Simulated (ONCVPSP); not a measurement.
# Tellurium: generating and testing an ONCV potential

Aim: build the potential from the settings below, then test how well it stands in for the atom: other configurations, scattering, ghost states and the plane-wave cutoff that it needs.

Method: ONCVPSP 4.0.1.1 (patched build), PBE, scalar-relativistic.

## (1) The design

Typed settings, in words:

- element: tellurium (Te, Z = 52)
- type: optimised norm-conserving Vanderbilt (ONCV)
- frozen core: [Ar] 3d10
- valence charge: 24
- reference configuration: 4s2 4p6 4d10 5s2 5p3.5 (charge +0.5)
- partial waves: 4s+5s: rc 1.30 bohr, ncon 4, nbas 8, qcut 11.9 1/bohr, 2 projectors; 4p+5p: rc 1.40 bohr, ncon 4, nbas 7, qcut 11.6 1/bohr, 2 projectors; 4d: rc 1.10 bohr, ncon 3, nbas 8, qcut 20 1/bohr, 2 projectors, debl 1 Ha
- local potential: polynomial inside 0.90 bohr (lpopt 5, dvloc0 2 Ha)
- core correction: Teter function, fcfact 4.5, rcfact 1.3

The nodes and maxima of the atom's own shells, from an earlier all-electron run, set the scale for the radii.

All-electron outer shells of the reference configuration (PBE, scalar-relativistic, ld1.x):

| shell | level (eV) | outermost node (bohr) | outermost maximum (bohr) |
| --- | --- | --- | --- |
| 3p | -808.27 | 0.13 | 0.29 |
| 3d | -564.41 | – | 0.24 |
| 4s | -168.73 | 0.38 | 0.70 |
| 4p | -118.75 | 0.38 | 0.74 |
| 4d | -45.98 | 0.36 | 0.81 |
| 5s | -19.14 | 0.91 | 1.80 |
| 5p | -9.69 | 1.00 | 2.14 |

## (2) The generation run

Te.dat reads:

```
# ATOM AND REFERENCE CONFIGURATION
# atsym  z   nc   nv     iexc    psfile
  Te 52.00    6    5        4      upf
#
#   n    l    f
    1    0    2.00
    2    0    2.00
    2    1    6.00
    3    0    2.00
    3    1    6.00
    3    2   10.00
    4    0    2.00
    4    1    6.00
    4    2   10.00
    5    0    2.00
    5    1    3.50
#
# PSEUDOPOTENTIAL AND OPTIMIZATION
# lmax
    2
#
#   l,   rc,      ep,       ncon, nbas, qcut
    0    1.30    0.00    4    8   11.90
    1    1.40    0.00    4    7   11.60
    2    1.10    0.00    3    8   20.00
#
# LOCAL POTENTIAL
# lloc, lpopt,  rc(5),   dvloc0
    4    5    0.90    2.00
#
# VANDERBILT-KLEINMAN-BYLANDER PROJECTORs
# l, nproj, debl
    0    2    1.20
    1    2    0.40
    2    2    1.00
#
# MODEL CORE CHARGE
# icmod, fcfact, rcfact
    3    4.50    1.30
#
# LOG DERIVATIVE ANALYSIS
# epsh1, epsh2, depsh
   -8.00    5.00    0.04
#
# OUTPUT GRID
# rlmax, drl
    6.00    0.01
#
# TEST CONFIGURATIONS
# ncnf
    4
# nvcnf
#   n    l    f
    5
    4    0    2.00
    4    1    6.00
    4    2   10.00
    5    0    2.00
    5    1    4.00
#
    5
    4    0    2.00
    4    1    6.00
    4    2   10.00
    5    0    2.00
    5    1    3.00
#
    5
    4    0    2.00
    4    1    6.00
    4    2   10.00
    5    0    2.00
    5    1    2.00
#
    5
    4    0    2.00
    4    1    6.00
    4    2   10.00
    5    0    2.00
    5    1    1.00
#
```

The run is started by

```bash
$ oncvpsp.x < Te.dat > Te.out
```

What the program wrote to Te.out (without the consistency checks and plot data):

```text
ONCVPSP  (Optimized Norm-Conservinng Vanderbilt PSeudopotential)
scalar-relativistic version 4.0.1.1, modified

#   n    l    f        energy (Ha)
    1    0    2.00    -1.1625164E+03
    2    0    2.00    -1.7840702E+02
    2    1    6.00    -1.6016658E+02
    3    0    2.00    -3.5631850E+01
    3    1    6.00    -2.9703229E+01
    3    2   10.00    -2.0741570E+01
    4    0    2.00    -6.2006409E+00
    4    1    6.00    -4.3639043E+00
    4    2   10.00    -1.6898047E+00
    5    0    2.00    -7.0331934E-01
    5    1    3.50    -3.5603809E-01

Reference configufation results
  iterations    25
  all-electron total energy (Ha)   -6.79433835D+03

Begin loop to  construct optimized pseudo wave functions
and semi-local pseudopoentials for all angular momenta

Calculating optimized projector #   1

 for l=   0

    Fraction of norm inside rc  0.966749
    Optimizing pswf for qcut=  11.89 a_B^-1,  ecut=  70.67 Ha
    Residual kinetic energy error=  6.20D-08 Ha

    Energy error per electron        Cutoff
         Ha          eV             Ha
         0.01000     0.27211       35.04
         0.00100     0.02721       44.28
         0.00010     0.00272       51.88
         0.00001     0.00027       57.92

Calculating optimized projector #   2

 for l=   0

    Fraction of norm inside rc  0.107213
    Optimizing pswf for qcut=  11.89 a_B^-1,  ecut=  70.67 Ha
    Residual kinetic energy error=  8.31D-08 Ha

    Energy error per electron        Cutoff
         Ha          eV             Ha
         0.01000     0.27211       32.23
         0.00100     0.02721       43.24
         0.00010     0.00272       52.16
         0.00001     0.00027       59.22

Calculating optimized projector #   1

 for l=   1

    Fraction of norm inside rc  0.962335
    Optimizing pswf for qcut=  11.60 a_B^-1,  ecut=  67.23 Ha
    Residual kinetic energy error=  8.44D-08 Ha

    Energy error per electron        Cutoff
         Ha          eV             Ha
         0.01000     0.27211       22.38
         0.00100     0.02721       27.57
         0.00010     0.00272       31.84
         0.00001     0.00027       44.22

Calculating optimized projector #   2

 for l=   1

    Fraction of norm inside rc  0.069556
    Optimizing pswf for qcut=  11.60 a_B^-1,  ecut=  67.23 Ha
    Residual kinetic energy error=  4.87D-08 Ha

    Energy error per electron        Cutoff
         Ha          eV             Ha
         0.01000     0.27211       17.77
         0.00100     0.02721       23.19
         0.00010     0.00272       36.74
         0.00001     0.00027       50.83

WARNING wellstate: negative energy specified for n= 5 l=  2
WARNING scattering state with energy  0.25000000
WARNING will be used for the first projector

   Wellstate for l =  2  n =  5
     eigenvalue =   0.2500
     asymptotic potential =   0.7500
     half-point radius =  3.9094

Calculating optimized projector #   1

 for l=   2

    Fraction of norm inside rc  0.687129
    Optimizing pswf for qcut=  19.99 a_B^-1,  ecut= 199.87 Ha
    Residual kinetic energy error=  7.74D-10 Ha

    Energy error per electron        Cutoff
         Ha          eV             Ha
         0.01000     0.27211       41.38
         0.00100     0.02721       93.95
         0.00010     0.00272      117.64
         0.00001     0.00027      135.49

Calculating optimized projector #   2

 for l=   2

    Fraction of norm inside rc  0.046878
    Optimizing pswf for qcut=  19.99 a_B^-1,  ecut= 199.87 Ha
    Residual kinetic energy error=  4.75D-11 Ha

    Energy error per electron        Cutoff
         Ha          eV             Ha
         0.01000     0.27211       30.92
         0.00100     0.02721       43.32
         0.00010     0.00272       95.06
         0.00001     0.00027      120.54

Construct Vanderbilt / Kleinmman-Bylander projectors

B matrix Hermiticity error, ll=   0
   1   2    1.2875E-03

  Orthonormal projector coefficients  2.2324E+01  2.9642E+00

B matrix Hermiticity error, ll=   1
   1   2    6.6843E-04

  Orthonormal projector coefficients  1.1406E+01  1.9329E+00

B matrix Hermiticity error, ll=   2
   1   2    2.7423E-04

  Orthonormal projector coefficients  4.7528E+00  2.3821E-01

Model core correction analysis
  based on d2Exc/dn_idn_j

d2excae - all-electron derivatives

   -3.657255D-02   -3.356376D-02   -2.641430D-02   -3.084916D-03
   -1.846357D-03
   -3.356386D-02   -3.187232D-02   -2.642015D-02   -3.522490D-03
   -1.908162D-03
   -2.641446D-02   -2.642024D-02   -2.491910D-02   -6.533833D-03
   -3.319413D-03
   -3.084859D-03   -3.522361D-03   -6.533539D-03   -2.564194D-02
   -2.145853D-02
   -1.846363D-03   -1.908133D-03   -3.319278D-03   -2.145800D-02
   -2.289517D-02

d2excps - pseudofunction derivatives with no core correction

   -4.188404D-02   -3.776400D-02   -2.835136D-02   -3.934307D-03
   -2.300352D-03
   -3.776429D-02   -3.519554D-02   -2.832997D-02   -4.243771D-03
   -2.294688D-03
   -2.835159D-02   -2.833005D-02   -2.683255D-02   -6.740706D-03
   -3.462685D-03
   -3.934219D-03   -4.243679D-03   -6.740416D-03   -2.574952D-02
   -2.152060D-02
   -2.300400D-03   -2.294678D-03   -3.462552D-03   -2.152008D-02
   -2.292973D-02

rms 2nd derivative error    1.963097E-03

rmatch, rhocmatch    0.5022   56.7216

Teter function model core charge with specified parameters

d2excps - pseudofunction derivatives with core correction

   -3.427320D-02   -3.219432D-02   -2.638405D-02   -2.933711D-03
   -1.755837D-03
   -3.219437D-02   -3.094474D-02   -2.670807D-02   -3.502298D-03
   -1.879344D-03
   -2.638413D-02   -2.670809D-02   -2.609554D-02   -6.460359D-03
   -3.298248D-03
   -2.933642D-03   -3.502167D-03   -6.460066D-03   -2.562429D-02
   -2.145165D-02
   -1.755833D-03   -1.879311D-03   -3.298114D-03   -2.145112D-02
   -2.289098D-02

rms 2nd derivative error    6.790157E-04

Pseudoatom total energy -268.631264

Diagnostic tests using Vanderbilt-Kleinman-Bylander pseudopotentials
  1 or more projectors used as specified by nproj input data

   l    rcore       rmatch      e in        delta e   norm test  slope test

   0   1.3001055   1.3395795  -6.2006409   0.0000126   1.0003230   1.0002957
   0   1.3001055   1.3395795  -0.7033193   0.0000159   1.0000712   1.0000536

   1   1.4052459   1.4479122  -4.3639043   0.0000069   1.0002741   1.0002660
   1   1.4052459   1.4479122  -0.3560381   0.0000139   1.0000662   1.0000509

   2   1.1061986   1.1397852  -1.6898047   0.0000123   1.0002174   1.0002772
   2   1.1061986   1.1397852   0.2500000   0.0000809   1.0004464   1.0004464

 Testing for bound ghosts
   n   l    E NL Schr. Eq   E Basis Diag.   E Cutoff

   1   0       -6.200628       -6.200628    156.79
   2   0       -0.703303       -0.664875    156.79

   2   1       -4.363897       -4.363895    113.90
   3   1       -0.356024       -0.288811    113.90

   3   2       -1.689792       -1.688560    281.67

 Testing for highly-localized positive-energy ghosts
       l    <radius>/rc     E Basis Diag.   E Cutoff

       0        0.623796       12.634750    156.79  WARNING - GHOST(+)

Test configuration 0

   n   l     f        eae           eps        diff
   1   0  2.0000-1162.51637775
   2   0  2.0000 -178.40701909
   2   1  6.0000 -160.16658473
   3   0  2.0000  -35.63184961
   3   1  6.0000  -29.70322902
   3   2 10.0000  -20.74156979
   4   0  2.0000   -6.20064089   -6.20062827    1.26D-05
   4   1  6.0000   -4.36390426   -4.36389733    6.93D-06
   4   2 10.0000   -1.68980471   -1.68979245    1.23D-05
   5   0  2.0000   -0.70331934   -0.70330347    1.59D-05
   5   1  3.5000   -0.35603809   -0.35602415    1.39D-05

    Total energies and differences
      AE_ref= -6.79433835D+03  AE_tst= -6.79433835D+03  dif=  0.00D+00
      PS_ref= -2.68631264D+02  PS_tst= -2.68631264D+02  dif=  1.71D-13
      PSP excitation error= -1.71D-13

Test configuration 1

   n   l     f        eae           eps        diff
   1   0  2.0000-1162.35542702
   2   0  2.0000 -178.24669001
   2   1  6.0000 -160.00617970
   3   0  2.0000  -35.47180848
   3   1  6.0000  -29.54318162
   3   2 10.0000  -20.58152409
   4   0  2.0000   -6.04114043   -6.04106779    7.26D-05
   4   1  6.0000   -4.20445660   -4.20440802    4.86D-05
   4   2 10.0000   -1.53071796   -1.53071149    6.47D-06
   5   0  2.0000   -0.55523108   -0.55521539    1.57D-05
   5   1  4.0000   -0.21877984   -0.21876791    1.19D-05

    Total energies and differences
      AE_ref= -6.79433835D+03  AE_tst= -6.79448158D+03  dif= -1.43D-01
      PS_ref= -2.68631264D+02  PS_tst= -2.68774526D+02  dif= -1.43D-01
      PSP excitation error=  3.02D-05

Test configuration 2

   n   l     f        eae           eps        diff
   1   0  2.0000-1162.69189848
   2   0  2.0000 -178.58157394
   2   1  6.0000 -160.34125294
   3   0  2.0000  -35.80595409
   3   1  6.0000  -29.87734254
   3   2 10.0000  -20.91568308
   4   0  2.0000   -6.37386034   -6.37394577   -8.54D-05
   4   1  6.0000   -4.53702394   -4.53708466   -6.07D-05
   4   2 10.0000   -1.86233163   -1.86231142    2.02D-05
   5   0  2.0000   -0.86152193   -0.86150911    1.28D-05
   5   1  3.0000   -0.50283714   -0.50282318    1.40D-05

    Total energies and differences
      AE_ref= -6.79433835D+03  AE_tst= -6.79412405D+03  dif=  2.14D-01
      PS_ref= -2.68631264D+02  PS_tst= -2.68416916D+02  dif=  2.14D-01
      PSP excitation error= -4.87D-05

Test configuration 3

   n   l     f        eae           eps        diff
   1   0  2.0000-1163.08063762
   2   0  2.0000 -178.96723614
   2   1  6.0000 -160.72726474
   3   0  2.0000  -36.19016583
   3   1  6.0000  -30.26158127
   3   2 10.0000  -21.29992836
   4   0  2.0000   -6.75512185   -6.75553466   -4.13D-04
   4   1  6.0000   -4.91791573   -4.91820222   -2.86D-04
   4   2 10.0000   -2.24124864   -2.24120822    4.04D-05
   5   0  2.0000   -1.20225398   -1.20226220   -8.22D-06
   5   1  2.0000   -0.81967105   -0.81966772    3.32D-06

    Total energies and differences
      AE_ref= -6.79433835D+03  AE_tst= -6.79346532D+03  dif=  8.73D-01
      PS_ref= -2.68631264D+02  PS_tst= -2.67758021D+02  dif=  8.73D-01
      PSP excitation error= -2.12D-04

Test configuration 4

   n   l     f        eae           eps        diff
   1   0  2.0000-1163.51337061
   2   0  2.0000 -179.39520717
   2   1  6.0000 -161.15576470
   3   0  2.0000  -36.61586663
   3   1  6.0000  -30.68732196
   3   2 10.0000  -21.72568818
   4   0  2.0000   -7.17609758   -7.17703918   -9.42D-04
   4   1  6.0000   -5.33824560   -5.33889834   -6.53D-04
   4   2 10.0000   -2.65840698   -2.65834702    6.00D-05
   5   0  2.0000   -1.56894548   -1.56900549   -6.00D-05
   5   1  1.0000   -1.16154976   -1.16158116   -3.14D-05

    Total energies and differences
      AE_ref= -6.79433835D+03  AE_tst= -6.79247682D+03  dif=  1.86D+00
      PS_ref= -2.68631264D+02  PS_tst= -2.66769253D+02  dif=  1.86D+00
      PSP excitation error= -4.84D-04
```

It took 5.8 s on 1 thread of Neoverse-N1, shared host.

The projector energies used in the d channel were -1.690, 0.250 Ha; the program set a typed value aside.

Partial waves on a coarse radial grid (AE all-electron, PS pseudo):

| r (bohr) | 4s AE | 4s PS |
| --- | --- | --- |
| 0.070 | 0.4807 | 0.0988 |
| 0.140 | -0.0203 | 0.2116 |
| 0.210 | -0.6839 | 0.3474 |
| 0.280 | -0.6892 | 0.5077 |
| 0.350 | -0.2507 | 0.6845 |
| 0.420 | 0.3077 | 0.8633 |
| 0.490 | 0.7882 | 1.0252 |
| 0.560 | 1.1195 | 1.1529 |
| 0.630 | 1.2967 | 1.2327 |
| 0.700 | 1.3487 | 1.2591 |
| 0.770 | 1.3116 | 1.2339 |
| 0.840 | 1.2184 | 1.1650 |
| 0.910 | 1.0955 | 1.0649 |
| 0.980 | 0.9613 | 0.9466 |
| 1.050 | 0.8280 | 0.8223 |
| 1.120 | 0.7031 | 0.7014 |
| 1.190 | 0.5901 | 0.5897 |
| 1.260 | 0.4908 | 0.4906 |
| 1.330 | 0.4050 | 0.4049 |
| 1.400 | 0.3322 | 0.3321 |
| 1.470 | 0.2711 | 0.2710 |
| 1.540 | 0.2203 | 0.2202 |
| 1.610 | 0.1783 | 0.1782 |
| 1.680 | 0.1439 | 0.1438 |
| 1.750 | 0.1158 | 0.1158 |
| 1.820 | 0.0930 | 0.0929 |

Densities times 4π (e/bohr³); a dash where the program caps the true core:

| r (bohr) | pseudo valence | true core | model core |
| --- | --- | --- | --- |
| 0.070 | 5.643 | – | 246.1 |
| 0.210 | 16.92 | – | 183.4 |
| 0.350 | 36.77 | – | 100.1 |
| 0.490 | 54.09 | 67.45 | 38.36 |
| 0.630 | 54.85 | 9.087 | 9.428 |
| 0.770 | 41.27 | 1.146 | 1.196 |
| 0.910 | 25.62 | 0.1425 | 0.03161 |
| 1.050 | 14.45 | 0.01796 | 0.004483 |
| 1.190 | 7.992 | 0.002321 | 0.001934 |
| 1.330 | 4.608 | 0.0003052 | 3.522e-05 |
| 1.470 | 2.879 | 4.131e-05 | 0.0002066 |
| 1.610 | 1.96 | 5.624e-06 | 3.745e-06 |
| 1.750 | 1.43 | 8.324e-07 | 2.504e-05 |

## (3) The configuration tests of the same run

The tests as a table, with energies relative to 4s2 4p6 4d10 5s2 5p3.5.

| valence configuration | charge | ΔE all-electron (eV) | error AE − PS (meV) |
| --- | --- | --- | --- |
| 4s2 4p6 4d10 5s2 5p4 | 0 | -3.898 | +0.8 |
| 4s2 4p6 4d10 5s2 5p3 | +1 | 5.831 | -1.3 |
| 4s2 4p6 4d10 5s2 5p2 | +2 | 23.756 | -5.8 |
| 4s2 4p6 4d10 5s2 5p1 | +3 | 50.655 | -13 |

## (4) Logarithmic derivatives

Taken from the files of the generation run. The phase is arctan(r·R′/R) of the radial function R, unwrapped, with energies in Ha. A pole is an energy at which the radial function vanishes at the test radius. The pseudo phase is shifted by a multiple of π to meet the all-electron one at the reference energy. Levels narrower than the energy grid can be missing from the poles. The last column is the largest difference on the grid between −0.5 and +0.5 Ha.

| channel | radius (bohr) | reference (Ha) | poles AE | poles PS | window around the reference with phases within 0.05 rad (Ha) | largest difference near zero (rad) |
| --- | --- | --- | --- | --- | --- | --- |
| s | 1.32 | -0.70 | -5.66 | -5.66 | the whole range | 0.000 |
| p | 1.42 | -0.36 | -3.90 | -3.90 | the whole range | 0.000 |
| d | 1.12 | -1.69 | 1.18 | 1.18 | the whole range | 0.000 |

Phases (rad) along the scan:

| E (Ha) | s AE | s PS | p AE | p PS |
| --- | --- | --- | --- | --- |
| -7.96 | 1.062 | 1.062 | 1.287 | 1.286 |
| -7.24 | 0.629 | 0.629 | 1.247 | 1.247 |
| -6.52 | -1.042 | -1.042 | 1.181 | 1.181 |
| -5.80 | -1.533 | -1.533 | 1.029 | 1.029 |
| -5.08 | -1.674 | -1.674 | 0.281 | 0.281 |
| -4.36 | -1.755 | -1.755 | -1.349 | -1.349 |
| -3.64 | -1.821 | -1.821 | -1.637 | -1.637 |
| -2.92 | -1.890 | -1.890 | -1.752 | -1.752 |
| -2.20 | -1.974 | -1.974 | -1.840 | -1.840 |
| -1.48 | -2.094 | -2.094 | -1.936 | -1.936 |
| -0.76 | -2.285 | -2.285 | -2.070 | -2.070 |
| -0.04 | -2.628 | -2.628 | -2.299 | -2.299 |
| 0.68 | -3.193 | -3.194 | -2.753 | -2.753 |
| 1.40 | -3.764 | -3.765 | -3.476 | -3.477 |
| 2.12 | -4.111 | -4.112 | -4.013 | -4.014 |
| 2.84 | -4.303 | -4.304 | -4.279 | -4.280 |
| 3.56 | -4.418 | -4.419 | -4.421 | -4.422 |
| 4.28 | -4.494 | -4.496 | -4.508 | -4.510 |
| 5.00 | -4.548 | -4.550 | -4.568 | -4.569 |

## (5) Plane-wave cutoff and ghosts

From the same output: the cutoffs (Ha) at which the residual kinetic energy of the hardest occupied pseudo-wave falls to 1 and 0.1 mHa per electron are 94 Ha and 118 Ha.

The program's own ghost test: no bound ghost flagged; GHOST(+) flagged for s at 343.8 eV.

Cutoff (Ha) at which the first wave of each channel reaches a given error (Ha per electron):

| error | s | p | d |
| --- | --- | --- | --- |
| 1.0e-02 | 35.0 | 22.4 | 41.4 |
| 3.2e-03 | 39.9 | 25.1 | 77.3 |
| 1.0e-03 | 44.3 | 27.6 | 94.0 |
| 3.2e-04 | 48.1 | 29.6 | 106.8 |
| 1.0e-04 | 51.9 | 31.8 | 117.6 |
| 3.2e-05 | 55.0 | 34.6 | 127.2 |
| 1.0e-05 | 57.9 | 44.2 | 135.5 |

## (6) Results

```
                                                quantity                              value
  cutoffs for 1 and 0.1 mHa per electron, occupied waves                   94 Ha and 118 Ha
                                            bound ghosts                         none found
                                          GHOST(+) flags                        s at 344 eV
                            largest test error (AE − PS)  -13 meV, for 4s2 4p6 4d10 5s2 5p1
largest phase difference near zero energy, channels read                          0.000 rad
 rms error of d²Exc/dn², without and with the model core                  1.96 and 0.68 mHa
                 projector energies reset by the program                d: -1.690, 0.250 Ha
```

**Reading.** The worst unpolarised test, 4s2 4p6 4d10 5s2 5p1, is off by 13 meV on 50.7 eV; by total energies transferability rates as good. By its cutoff, 94 Ha for the looser tolerance, it is very hard. At the looser tolerance the 4d wave is the slowest; 4s needs 44 Ha. No bound ghost shows below the valence levels. Near zero energy the phases of the channels with partial waves agree within 0.001 rad. The program also flags highly localised states, GHOST(+) (s). All of this concerns the isolated atom, not yet a solid.
